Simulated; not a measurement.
**C2H8N2Si: molecular dynamics**

Aim: follow the molecule's vibrations and see whether its bonds hold. The start is relaxed first. Runs: 196 steps of 0.5 fs under a Nosé-Hoover thermostat at 500 K; 250 steps of 0.5 fs at constant energy, with velocities drawn for 500 K. SMILES of the start: NC1NC[SiH2]1.

Method: RKS PBE0-D4/STO-3G.

### Step 1. The structure to begin with

Bond lengths: N1–C2 1.396 Å, C2–N3 1.457 Å, N3–C4 1.575 Å, C2–Si5 1.907 Å, C4–Si5 1.908 Å, N1–H6 1.055 Å, N1–H7 1.052 Å, C2–H8 1.075 Å, N3–H9 1.049 Å, C4–H10 1.040 Å, C4–H11 1.063 Å, Si5–H12 1.488 Å, Si5–H13 1.515 Å. Angles (14 of 24 angles, heavy atoms first): N1–C2–N3 109.1°, N1–C2–Si5 118.0°, N3–C2–Si5 90.2°, C2–N3–C4 98.4°, N3–C4–Si5 86.7°, C2–Si5–C4 74.0°, N1–C2–H8 115.5°, N3–C2–H8 111.7°, Si5–C2–H8 109.6°, C2–N1–H6 117.4°, C2–N1–H7 111.6°, C2–N3–H9 113.5°, C4–N3–H9 109.7°, N3–C4–H10 113.7°.

As a file:

```xyz
13

N    -1.8739    0.0761    0.4528
C    -0.7343   -0.4469   -0.1613
N    -0.0888    0.6014   -0.9411
C     1.4062    0.1437   -0.7505
Si    0.8413   -0.6410    0.8949
H    -1.7654    0.9787    0.9883
H    -2.5937    0.3706   -0.2553
H    -0.8897   -1.3378   -0.7430
H    -0.2178    1.5620   -0.5395
H     2.0786    0.9330   -0.6696
H     1.6414   -0.6046   -1.4685
H     1.3457   -2.0148    1.1628
H     0.8709    0.3450    2.0448
```

### Step 2. Relaxing the start

Input file input.yaml:

```yaml
crystal:
  periodic: [false, false, false]
  atoms:
    - { symbol: "N", position_ang: [-1.8739, 0.0761, 0.4528] }
    - { symbol: C, position_ang: [-0.7343, -0.4469, -0.1613] }
    - { symbol: "N", position_ang: [-0.0888, 0.6014, -0.9411] }
    - { symbol: C, position_ang: [1.4062, 0.1437, -0.7505] }
    - { symbol: Si, position_ang: [0.8413, -0.641, 0.8949] }
    - { symbol: H, position_ang: [-1.7654, 0.9787, 0.9883] }
    - { symbol: H, position_ang: [-2.5937, 0.3706, -0.2553] }
    - { symbol: H, position_ang: [-0.8897, -1.3378, -0.743] }
    - { symbol: H, position_ang: [-0.2178, 1.562, -0.5395] }
    - { symbol: H, position_ang: [2.0786, 0.933, -0.6696] }
    - { symbol: H, position_ang: [1.6414, -0.6046, -1.4685] }
    - { symbol: H, position_ang: [1.3457, -2.0148, 1.1628] }
    - { symbol: H, position_ang: [0.8709, 0.345, 2.0448] }
basis:
  gaussian: { orbitals: STO-3G }
hamiltonian:
  xc: pbe0
  dispersion: d4
relax:
  f_tol: 0.02
  max_steps: 40
```

Run with:

```sh
$ dft run input.yaml --threads 1 --pin off --max-ram 2048MiB --backend cpu --events-out ev --progress --plain --runs-dir out
```

Log (excerpt; [...] marks lines left out):

```text
Warning: RAYON_NUM_THREADS=1 ignored (pool sized by the plan → 1); use --threads N
[...]
Functional definition: PBE0
[...]
546 factors; integrals over basis functions are off by at most 1.2e-5 eV
[...]
mean field -12894.79575954 eV, -473.8750037567 hartree, gradient 3.4e-5 eV, S^2 0.000000; 0 other end points of the search recorded, 0 dependent functions left out
[...]
reference -12894.79577793 eV, -473.8750044326 hartree; 24, 24 occupied and 13, 13 virtual orbitals, 546 factors
relax step   1: F+E_penalty+E_count = -12895.03438332 eV  Δ(F+E_penalty+E_count) = +0.000e0 eV  max|allowed force component| = 5.184e0 eV/Å  Δτ_max = 0.0000 Å  (22 SCF iters, accepted)
[...]
relax step   3: F+E_penalty+E_count = -12896.21256979 eV  Δ(F+E_penalty+E_count) = -1.093e-1 eV  max|allowed force component| = 4.853e-1 eV/Å  Δτ_max = 0.0758 Å  (25 SCF iters, accepted)
[...]
relax step   5: F+E_penalty+E_count = -12896.23373955 eV  Δ(F+E_penalty+E_count) = -5.333e-3 eV  max|allowed force component| = 1.193e-1 eV/Å  Δτ_max = 0.0406 Å  (25 SCF iters, accepted)
[...]
relax step   7: F+E_penalty+E_count = -12896.24133433 eV  Δ(F+E_penalty+E_count) = -3.940e-3 eV  max|allowed force component| = 1.443e-1 eV/Å  Δτ_max = 0.0997 Å  (23 SCF iters, accepted)
[...]
relax step   9: F+E_penalty+E_count = -12896.24791822 eV  Δ(F+E_penalty+E_count) = -3.558e-3 eV  max|allowed force component| = 3.142e-1 eV/Å  Δτ_max = 0.0697 Å  (24 SCF iters, accepted)
[...]
relax step  10: F+E_penalty+E_count = -12896.25274683 eV  Δ(F+E_penalty+E_count) = -4.829e-3 eV  max|allowed force component| = 5.203e-1 eV/Å  Δτ_max = 0.1586 Å  (24 SCF iters, accepted)
[...]
546 factors; integrals over basis functions are off by at most 2.4e-5 eV
mean field -12896.02274209 eV, -473.9200945337 hartree, gradient 2.4e-5 eV, S^2 0.000000; 0 other end points of the search recorded, 0 dependent functions left out
[...]
reference -12896.02276062 eV, -473.9200952146 hartree; 24, 24 occupied and 13, 13 virtual orbitals, 546 factors
```

### Step 3. The log goes on: start relaxed

Output, continued (excerpt; [...] marks lines left out):

```text
relax step  11: F+E_penalty+E_count = -12896.25845394 eV  Δ(F+E_penalty+E_count) = -5.707e-3 eV  max|allowed force component| = 5.131e-1 eV/Å  Δτ_max = 0.0799 Å  (24 SCF iters, accepted)
[...]
relax step  17: F+E_penalty+E_count = -12896.30501181 eV  Δ(F+E_penalty+E_count) = -1.674e-3 eV  max|allowed force component| = 4.114e-2 eV/Å  Δτ_max = 0.0124 Å  (20 SCF iters, accepted)
[...]
relax step  18: F+E_penalty+E_count = -12896.30506380 eV  Δ(F+E_penalty+E_count) = -5.198e-5 eV  max|allowed force component| = 5.496e-3 eV/Å  Δτ_max = 0.0022 Å  (16 SCF iters, accepted)
547 factors; integrals over basis functions are off by at most 2.3e-5 eV
mean field -12896.06651557 eV, -473.9217031794 hartree, gradient 9.0e-5 eV, S^2 0.000000; 1 other end points of the search recorded, 0 dependent functions left out
[...]
Atom 3 at     1.324351     0.346558    -0.532973 Å, force     0.002454    -0.000650    -0.000388 eV/Å
Atom 4 at     0.834932    -0.808579     0.864123 Å, force     0.001356    -0.000100     0.002630 eV/Å
Atom 5 at    -1.220143     1.317868     0.783623 Å, force     0.001485    -0.001805    -0.001648 eV/Å
Atom 6 at    -2.465921     0.679460    -0.089277 Å, force     0.000378     0.000186    -0.000632 eV/Å
Atom 7 at    -1.399067    -1.400427    -0.356852 Å, force     0.000456     0.000109    -0.000196 eV/Å
Atom 8 at    -0.438188     0.882310    -1.614714 Å, force    -0.002206    -0.001182     0.001911 eV/Å
Atom 9 at     1.412425     1.404580    -0.233172 Å, force    -0.001322     0.000072    -0.000427 eV/Å
Atom 10 at     2.192756     0.098606    -1.161702 Å, force    -0.000300    -0.000150     0.000468 eV/Å
Atom 11 at     1.370747    -2.147361     0.781312 Å, force    -0.000152     0.000885    -0.001125 eV/Å
Atom 12 at     0.942747    -0.301009     2.213495 Å, force    -0.001012    -0.000436    -0.001918 eV/Å
Dipole moment:     0.132633     0.275802     0.057733 e Å
```

Wall time 62 s (1 thread of Intel Xeon Platinum 8259CL at 2.50GHz (Skylake/Cascade Lake), shared host); peak memory 0.15 GiB.

Relaxation path:

```tsv
step	energy from step 1 (eV)	largest force component (eV/Å)
1	0.0000	5.1841
2	-1.0689	1.0719
3	-1.1782	0.4853
4	-1.1940	0.2061
5	-1.1994	0.1193
6	-1.2030	0.1037
7	-1.2070	0.1443
8	-1.2100	0.2938
9	-1.2135	0.3142
10	-1.2184	0.5203
11	-1.2241	0.5131
12	-1.2479	0.0918
13	-1.2595	0.4344
14	-1.2626	0.4686
15	-1.2686	0.2141
16	-1.2690	0.1055
17	-1.2706	0.0411
18	-1.2707	0.0055
```

Step 1 is the start.

After: Bond lengths: N1–C2 1.498 Å, C2–N3 1.537 Å, N3–C4 1.525 Å, C2–Si5 1.892 Å, C4–Si5 1.878 Å, N1–H6 1.056 Å, N1–H7 1.056 Å, C2–H8 1.105 Å, N3–H9 1.058 Å, C4–H10 1.103 Å, C4–H11 1.100 Å, Si5–H12 1.444 Å, Si5–H13 1.446 Å. Angles (14 of 24 angles, heavy atoms first): N1–C2–N3 118.1°, N1–C2–Si5 115.0°, N3–C2–Si5 88.0°, C2–N3–C4 100.2°, N3–C4–Si5 88.9°, C2–Si5–C4 77.1°, N1–C2–H8 106.5°, N3–C2–H8 109.9°, Si5–C2–H8 119.1°, C2–N1–H6 106.5°, C2–N1–H7 105.9°, C2–N3–H9 109.8°, C4–N3–H9 110.3°, N3–C4–H10 114.1°.

### Step 4. Run 1

196 steps of 0.5 fs under a Nosé-Hoover thermostat at 500 K, from the relaxed start.

Input file input.yaml:

```yaml
crystal:
  periodic: [false, false, false]
  atoms:
    - { symbol: "N", position_ang: [-1.747244, 0.414456, 0.638265] }
    - { symbol: C, position_ang: [-0.800533, -0.525663, -0.043297] }
    - { symbol: "N", position_ang: [0.013638, 0.004603, -1.23403] }
    - { symbol: C, position_ang: [1.324351, 0.346558, -0.532973] }
    - { symbol: Si, position_ang: [0.834932, -0.808579, 0.864123] }
    - { symbol: H, position_ang: [-1.220143, 1.317868, 0.783623] }
    - { symbol: H, position_ang: [-2.465921, 0.67946, -0.089277] }
    - { symbol: H, position_ang: [-1.399067, -1.400427, -0.356852] }
    - { symbol: H, position_ang: [-0.438188, 0.88231, -1.614714] }
    - { symbol: H, position_ang: [1.412425, 1.40458, -0.233172] }
    - { symbol: H, position_ang: [2.192756, 0.098606, -1.161702] }
    - { symbol: H, position_ang: [1.370747, -2.147361, 0.781312] }
    - { symbol: H, position_ang: [0.942747, -0.301009, 2.213495] }
basis:
  gaussian: { orbitals: STO-3G }
hamiltonian:
  xc: pbe0
  dispersion: d4
md:
  timestep: 0.5
  n_steps: 196
  ensemble: nvt_nose_hoover
  temperature: 500.0
  initial_velocities: maxwell_boltzmann
  seed: 651179
```

Run with:

```sh
$ dft run input.yaml --threads 1 --pin off --max-ram 2048MiB --backend cpu --events-out ev --progress --plain --runs-dir out
```

Log (excerpt; [...] marks lines left out):

```text
Warning: RAYON_NUM_THREADS=1 ignored (pool sized by the plan → 1); use --threads N
[...]
[... 1 set-up line as earlier in the session ...]
[...]
545 factors; integrals over basis functions are off by at most 1.4e-5 eV
[...]
mean field -12896.06649835 eV, -473.9217025467 hartree, gradient 5.3e-5 eV, S^2 0.000000; 0 other end points of the search recorded, 0 dependent functions left out
[...]
reference -12896.06651675 eV, -473.9217032227 hartree; 24, 24 occupied and 13, 13 virtual orbitals, 545 factors
md step     0: t =     0.00 fs  T =   500.0 K  F+E_penalty+E_count = -12896.30504659 eV  E_kin = 0.710930 eV  conserved = -12895.59411659 eV  (21 SCF iters)
[...]
md step    14: t =     7.00 fs  T =   122.7 K  F+E_penalty+E_count = -12895.76433222 eV  E_kin = 0.174401 eV  conserved = -12895.59032831 eV  (27 SCF iters, 3 dispersion substeps)
[...]
md step    28: t =    14.00 fs  T =   305.0 K  F+E_penalty+E_count = -12896.02382153 eV  E_kin = 0.433630 eV  conserved = -12895.59267848 eV  (27 SCF iters, 3 dispersion substeps)
[...]
md step    42: t =    21.00 fs  T =   280.7 K  F+E_penalty+E_count = -12895.98335978 eV  E_kin = 0.399126 eV  conserved = -12895.59163118 eV  (26 SCF iters, 3 dispersion substeps)
[...]
md step    56: t =    28.00 fs  T =   239.7 K  F+E_penalty+E_count = -12895.91916660 eV  E_kin = 0.340790 eV  conserved = -12895.59190436 eV  (26 SCF iters, 3 dispersion substeps)
md step    57: t =    28.50 fs  T =   244.7 K  F+E_penalty+E_count = -12895.92637904 eV  E_kin = 0.348000 eV  conserved = -12895.59235916 eV  (26 SCF iters, 3 dispersion substeps)
```

### Step 5. The log goes on: dynamics from the start

The log, continued (excerpt; [...] marks lines left out):

```text
md step    58: t =    29.00 fs  T =   246.5 K  F+E_penalty+E_count = -12895.92855139 eV  E_kin = 0.350455 eV  conserved = -12895.59254432 eV  (26 SCF iters, 3 dispersion substeps)
[...]
md step    77: t =    38.50 fs  T =   303.3 K  F+E_penalty+E_count = -12895.99716690 eV  E_kin = 0.431257 eV  conserved = -12895.59260316 eV  (26 SCF iters, 3 dispersion substeps)
[...]
md step    96: t =    48.00 fs  T =   317.6 K  F+E_penalty+E_count = -12896.00366323 eV  E_kin = 0.451576 eV  conserved = -12895.59270671 eV  (27 SCF iters, 3 dispersion substeps)
[...]
md step   115: t =    57.50 fs  T =   273.3 K  F+E_penalty+E_count = -12895.92108772 eV  E_kin = 0.388609 eV  conserved = -12895.59223002 eV  (27 SCF iters, 3 dispersion substeps)
[...]
md step   134: t =    67.00 fs  T =   219.8 K  F+E_penalty+E_count = -12895.82378115 eV  E_kin = 0.312488 eV  conserved = -12895.59179191 eV  (26 SCF iters, 3 dispersion substeps)
md step   135: t =    67.50 fs  T =   220.8 K  F+E_penalty+E_count = -12895.82410059 eV  E_kin = 0.313948 eV  conserved = -12895.59168524 eV  (26 SCF iters, 3 dispersion substeps)
md step   136: t =    68.00 fs  T =   223.5 K  F+E_penalty+E_count = -12895.82664526 eV  E_kin = 0.317759 eV  conserved = -12895.59147026 eV  (26 SCF iters, 3 dispersion substeps)
```

### Step 6. The output, continued: dynamics from the start

The log, continued (excerpt; [...] marks lines left out):

```text
md step   137: t =    68.50 fs  T =   229.9 K  F+E_penalty+E_count = -12895.83449448 eV  E_kin = 0.326884 eV  conserved = -12895.59127449 eV  (26 SCF iters, 3 dispersion substeps)
[...]
md step   152: t =    76.00 fs  T =   360.8 K  F+E_penalty+E_count = -12895.99718925 eV  E_kin = 0.513073 eV  conserved = -12895.59238774 eV  (26 SCF iters, 3 dispersion substeps)
[...]
md step   167: t =    83.50 fs  T =   232.9 K  F+E_penalty+E_count = -12895.79538338 eV  E_kin = 0.331189 eV  conserved = -12895.59131681 eV  (26 SCF iters, 3 dispersion substeps)
[...]
md step   182: t =    91.00 fs  T =   310.6 K  F+E_penalty+E_count = -12895.88007583 eV  E_kin = 0.441663 eV  conserved = -12895.59152266 eV  (27 SCF iters, 3 dispersion substeps)
[...]
Atom 3 at     1.432313    -0.029116    -0.675067 Å, force    -0.698854     3.237094    -0.852115 eV/Å
Atom 4 at     0.881880    -0.721439     0.909170 Å, force    -1.373594    -0.375231     1.357813 eV/Å
Atom 5 at    -1.574635     1.198580     0.741505 Å, force    -0.152384    -0.260386     0.179408 eV/Å
Atom 6 at    -2.544954     0.343635    -0.266346 Å, force    -0.170770     0.046035     0.524166 eV/Å
Atom 7 at    -1.127466    -1.425900    -0.484421 Å, force     0.088514     0.109363    -0.107854 eV/Å
Atom 8 at    -0.232934     1.336950    -0.682310 Å, force     0.611991     0.384488    -0.195700 eV/Å
Atom 9 at     2.182287     0.797280    -0.709767 Å, force    -0.652642    -0.399255     0.012254 eV/Å
Atom 10 at     1.747089    -0.769111    -1.347706 Å, force     0.747792    -1.586579    -1.624806 eV/Å
Atom 11 at     1.141412    -2.088879     1.303656 Å, force     0.309349     0.013748    -0.184239 eV/Å
Atom 12 at     1.108901     0.145066     2.052697 Å, force    -0.143744    -0.039295    -0.177841 eV/Å
Dipole moment:     0.284733     0.116764     0.153330 e Å
```

Run time: 10 min. Hardware: 1 thread of Intel Xeon Platinum 8259CL at 2.50GHz (Skylake/Cascade Lake), shared host; peak memory 0.12 GiB.

### Step 7. The trajectory

One step in 15; energies are changes from step 0:

```tsv
time (fs)	T (K)	potential energy change (meV/atom)	conserved energy change (meV/atom)
0.0	500	0.0	0.00
7.5	111	42.9	0.31
15.0	331	18.8	0.07
22.5	272	25.8	0.21
30.0	235	30.4	0.16
37.5	311	22.8	0.17
45.0	246	30.6	0.16
52.5	272	29.0	0.18
60.0	270	30.4	0.19
67.5	221	37.0	0.19
75.0	381	21.2	0.14
82.5	203	42.3	0.25
90.0	329	30.4	0.17
97.5	301	35.4	0.20
98.0	297	35.9	0.21
```

time (fs), T (K) and a bar:
```
      0.0        500 ##############################
      4.5        278 ###########
      8.5        149 
     13.0        252 #########
     17.0        277 ###########
     21.5        270 ##########
     25.5        286 ############
     30.0        235 #######
     34.0        311 ##############
     38.5        303 #############
     42.5        207 #####
     47.0        284 ############
     51.0        275 ###########
     55.5        249 #########
     59.5        274 ###########
     64.0        240 ########
     68.0        223 ######
     72.5        349 #################
     76.5        339 ################
     81.0        207 #####
     85.0        297 #############
     89.5        332 ################
     93.5        278 ###########
     98.0        297 #############
```

### Step 8. Frames from the trajectory

Positions (Å) and forces (eV/Å):

```xyz
13
time_fs=12.0 T=218 dE=0.4059
N    -1.776    0.403    0.643   -0.525   -0.156   -0.764
C    -0.847   -0.558   -0.070    0.732   -0.304    0.043
N    -0.018    0.053   -1.248    0.673    0.799    0.199
C     1.402    0.293   -0.563   -2.321    2.007    1.204
Si    0.844   -0.801    0.885   -0.091    0.150   -0.729
H    -1.209    1.286    0.795   -0.145   -0.105   -0.078
H    -2.533    0.716   -0.072    1.054   -0.433    0.704
H    -1.468   -1.433   -0.473    0.825    1.028    0.733
H    -0.450    1.031   -1.370    0.306   -0.448   -0.247
H     1.531    1.395   -0.232   -0.220   -1.775   -0.658
H     2.225    0.071   -1.238    0.257   -0.508   -0.213
H     1.590   -2.036    0.937   -0.398   -0.352   -0.058
H     0.933   -0.206    2.205   -0.145    0.097   -0.135
13
time_fs=24.5 T=307 dE=0.2867
N    -1.776    0.345    0.636    0.958    0.333    0.788
C    -0.765   -0.524   -0.045   -1.492   -0.470   -0.797
N     0.001    0.130   -1.240   -1.242   -1.224    0.351
C     1.319    0.248   -0.567    2.849   -0.090   -1.101
Si    0.843   -0.788    0.878   -0.881    0.425    0.994
H    -1.274    1.267    0.819   -0.228   -0.337    0.072
H    -2.448    0.618   -0.107   -0.697    0.140   -0.668
H    -1.347   -1.431   -0.368    0.500    0.579   -0.104
H    -0.381    1.091   -1.414   -0.286    0.317    0.068
H     1.649    1.290   -0.407    0.154   -0.301    0.100
H     2.079   -0.301   -1.180   -0.115    0.897    0.105
H     1.307   -2.145    1.020    0.224   -0.002   -0.023
H     0.801   -0.042    2.114    0.256   -0.267    0.215
13
time_fs=37.0 T=312 dE=0.2945
N    -1.780    0.293    0.636   -1.798   -0.424   -0.274
C    -0.765   -0.484   -0.062    0.744   -0.141    1.152
N    -0.040    0.154   -1.217    1.800    0.609   -0.773
C     1.425    0.205   -0.643   -1.459   -2.086   -0.045
Si    0.813   -0.765    0.904    0.797   -0.020   -0.758
H    -1.385    1.209    0.905    0.483    0.827    0.127
H    -2.499    0.527   -0.103   -0.070    0.159    0.361
H    -1.206   -1.405   -0.416   -0.804   -0.796   -0.279
H    -0.417    1.140   -1.322    0.264   -0.001    0.069
H     1.805    1.166   -0.405    0.324    1.898    0.241
H     2.146   -0.251   -1.359   -0.428   -0.070    0.415
H     1.185   -2.149    1.041    0.183   -0.131   -0.066
H     0.948   -0.137    2.203   -0.036    0.177   -0.168
13
time_fs=49.0 T=320 dE=0.2997
N    -1.871    0.278    0.663    0.586    0.549   -0.136
C    -0.801   -0.512   -0.049    0.056    1.267   -0.255
N     0.033    0.199   -1.241   -1.653    0.110    0.285
C     1.455    0.151   -0.670   -1.173    1.088    2.007
Si    0.823   -0.750    0.906    0.852   -0.021   -1.115
H    -1.421    1.217    0.907   -0.457   -0.468   -0.178
H    -2.665    0.538   -0.005    0.785   -0.279    0.088
H    -1.324   -1.403   -0.443    0.359   -0.144   -0.098
H    -0.232    1.234   -1.110   -0.089   -0.586   -0.261
H     1.798    1.199   -0.544    0.241   -0.528    0.240
H     2.131   -0.324   -1.352    0.746   -0.887   -0.664
H     1.265   -2.120    0.994    0.009   -0.116    0.157
H     1.067   -0.069    2.164   -0.261    0.014   -0.070
13
time_fs=61.0 T=266 dE=0.4023
N    -1.919    0.257    0.676    1.063    0.351   -0.500
C    -0.796   -0.459   -0.036    0.403   -1.301   -0.803
N     0.012    0.232   -1.242    0.031   -0.131    0.998
C     1.434    0.101   -0.609    1.162    1.591   -1.295
Si    0.862   -0.744    0.870   -1.616   -0.127    2.067
H    -1.566    1.254    0.872   -0.089   -0.771   -0.070
H    -2.608    0.433   -0.096   -0.525    0.110   -0.181
H    -1.206   -1.417   -0.510    0.080    1.246    0.822
H    -0.217    1.264   -1.165   -0.066    0.265    0.082
H     2.057    1.048   -0.510   -1.031   -1.149   -0.326
H     1.996   -0.629   -1.187    0.474    0.125   -0.842
H     1.333   -2.090    1.099   -0.031   -0.035   -0.008
H     0.926    0.050    2.079    0.146   -0.172    0.054
13
time_fs=73.5 T=364 dE=0.2943
N    -1.905    0.227    0.622   -0.488   -0.823    0.007
C    -0.754   -0.422   -0.032   -1.401   -1.812   -0.279
N    -0.011    0.273   -1.168    0.872   -0.222   -0.656
C     1.462    0.060   -0.698   -0.238   -0.624   -1.231
Si    0.844   -0.747    0.902    0.453    0.214    0.015
H    -1.662    1.185    0.885    0.454    1.395    0.373
H    -2.676    0.339   -0.086    0.193   -0.051   -0.034
H    -1.236   -1.359   -0.453    0.737    0.635    0.215
H    -0.262    1.294   -1.136    0.237    0.321    0.217
H     2.035    0.987   -0.619    0.044    0.434    0.154
H     2.012   -0.566   -1.493   -0.886    0.636    1.458
H     1.314   -2.078    1.209   -0.163   -0.128   -0.053
H     0.940    0.062    2.104    0.186    0.024   -0.186
13
time_fs=86.0 T=330 dE=0.3793
N    -1.903    0.217    0.592    0.243    0.692    0.739
C    -0.759   -0.480   -0.026    0.533    1.573    0.034
N     0.004    0.329   -1.154   -1.488    0.995   -0.323
C     1.431    0.053   -0.778    0.312   -1.894    2.199
Si    0.840   -0.742    0.936    1.196    0.524   -1.532
H    -1.581    1.221    0.828   -0.479   -1.135   -0.448
H    -2.664    0.323   -0.126    0.140    0.177   -0.150
H    -1.097   -1.417   -0.464   -0.410   -0.518   -0.352
H    -0.067    1.348   -0.801   -0.588   -0.742   -0.346
H     1.974    0.983   -0.692    0.682    0.503    0.033
H     1.937   -0.598   -1.507   -0.058   -0.070    0.091
H     1.105   -2.129    1.254    0.214    0.034    0.062
H     1.172    0.128    2.053   -0.298   -0.138   -0.007
13
time_fs=98.0 T=297 dE=0.4671
N    -1.919    0.201    0.587   -0.250    0.258   -0.675
C    -0.751   -0.482   -0.044    0.035    0.026    0.449
N    -0.066    0.401   -1.171    1.649   -1.414    1.295
C     1.432   -0.029   -0.675   -0.699    3.237   -0.852
Si    0.882   -0.721    0.909   -1.374   -0.375    1.358
H    -1.575    1.199    0.742   -0.152   -0.260    0.179
H    -2.545    0.344   -0.266   -0.171    0.046    0.524
H    -1.127   -1.426   -0.484    0.088    0.109   -0.108
H    -0.233    1.337   -0.682    0.612    0.385   -0.196
H     2.182    0.797   -0.710   -0.653   -0.399    0.012
H     1.747   -0.769   -1.348    0.748   -1.587   -1.625
H     1.141   -2.089    1.304    0.309    0.014   -0.184
H     1.109    0.145    2.053   -0.144   -0.039   -0.178
```

On run 1: Against a set 500 K the second half averages 281 K with a spread of 45 K; 32 meV/atom has gone into potential energy, and a thermostat that acts over some 100 fs has not made it up in 98 fs. The conserved energy strays from its start by at most 0.31 meV/atom, 1.0 % of the mean kinetic energy, so a step of 0.5 fs is short enough over this time. The bonding pattern survives the run.

(Continued in part 2 of 2.)
